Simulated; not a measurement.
A first try at energies of removing a hydrogen of BClH4OSSn, SMILES [SH][SnH2][O]BCl, using the Python package of the program (0.2.0).

The script, `bclh4ossn_bde.py`:
```python
import dft as az


def single_point(molecule, charge=0, unpaired=0):
    calc = (
        molecule.calculation()
        .basis(gaussian="def2-SVP")
        .functional("pbe0")
        .stress()
    )
    if charge:
        calc = calc.charge(charge)
    if unpaired:
        calc = calc.spin("collinear", total=unpaired)
    report = calc.run(threads=1, backend="cpu").report
    if report["published_state_doubts"]:
        print("  doubts:", report["published_state_doubts"])
    return report["free_energy_ev"]

GEOMETRY = """
S     0.27430    2.18220    1.04180
Sn    1.16510    0.32110   -0.12200
O    -0.16150   -0.36090   -1.46870
B    -1.05730   -1.07050   -0.67640
Cl   -2.68440   -0.24050   -0.17610
H    -0.70920    1.43670    1.70400
H     2.66130    0.81670   -0.93910
H     1.58930   -0.91420    1.03200
H    -0.98910   -2.21700   -0.41260
"""

def without(molecule, index):
    rest = az.Crystal.molecule()
    for i, site in enumerate(molecule.cartesian_sites):
        if i != index:
            rest = rest.atom(site.symbol, site.position_ang)
    return rest


def main() -> None:
    system = az.Crystal.molecule()
    for line in GEOMETRY.strip().splitlines():
        symbol, *xyz = line.split()
        system = system.atom(symbol, [float(v) for v in xyz])

    whole = single_point(system, 0)
    hydrogen = single_point(az.Crystal.molecule().atom("H", (0, 0, 0)), 0, 1)
    print(f"E(molecule) = {whole:.5f} eV, E(H) = {hydrogen:.5f} eV")
    for index in [5, 7, 8]:
        radical = single_point(without(system, index), 0, 1)
        print(f"H{index}: homolysis {96.485332 * (radical + hydrogen - whole):.1f} kJ/mol")
        anion = single_point(without(system, index), -1)
        print(f"H{index}: loss of a proton {96.485332 * (anion - whole):.1f} kJ/mol")


if __name__ == "__main__":
    main()
```

```console
$ python bclh4ossn_bde.py
Traceback (most recent call last):
  File "bclh4ossn_bde.py", line 57, in <module>
    main()
    ~~~~^^
  File "bclh4ossn_bde.py", line 46, in main
    whole = single_point(system, 0)
  File "bclh4ossn_bde.py", line 15, in single_point
    report = calc.run(threads=1, backend="cpu").report
             ~~~~~~~~^^^^^^^^^^^^^^^^^^^^^^^^^^
  ...
dft.RefusalError: invalid value for `basis.gaussian`: such a run doesn't read output.stress; remove what it names
$ echo $?
1
```
(Library frames cut from the traceback.)

Find the fault and give the corrected script.

The fault: a molecule has no stress. The change:

```diff
--- before
+++ after
@@ -8,3 +8,2 @@
         .functional("pbe0")
-        .stress()
     )
```

With that change:

```console
$ python bclh4ossn_bde.py
E(molecule) = -31959.80984 eV, E(H) = -13.61361 eV
H5: homolysis 376.8 kJ/mol
H5: loss of a proton 1415.3 kJ/mol
H7: homolysis 293.4 kJ/mol
H7: loss of a proton 1414.9 kJ/mol
H8: homolysis 427.7 kJ/mol
H8: loss of a proton 1671.5 kJ/mol
```

Notes:
- Total energies depend on the basis set; only differences at equal settings carry meaning.
- The geometry is a force-field or estimated start, not a minimum of this method, and the basis set is short of its limit. All parts are taken at fixed geometry, without zero-point energy.
- def2 sets replace the cores of elements past krypton by effective core potentials.
- The spin-orbit lowering of heavy atoms is left out.
- Anions want diffuse functions, which this basis lacks.
- Hardware and time: 66 s on 1 thread of Arm Neoverse V1, with other jobs on the host, peak memory 0.46 GiB.
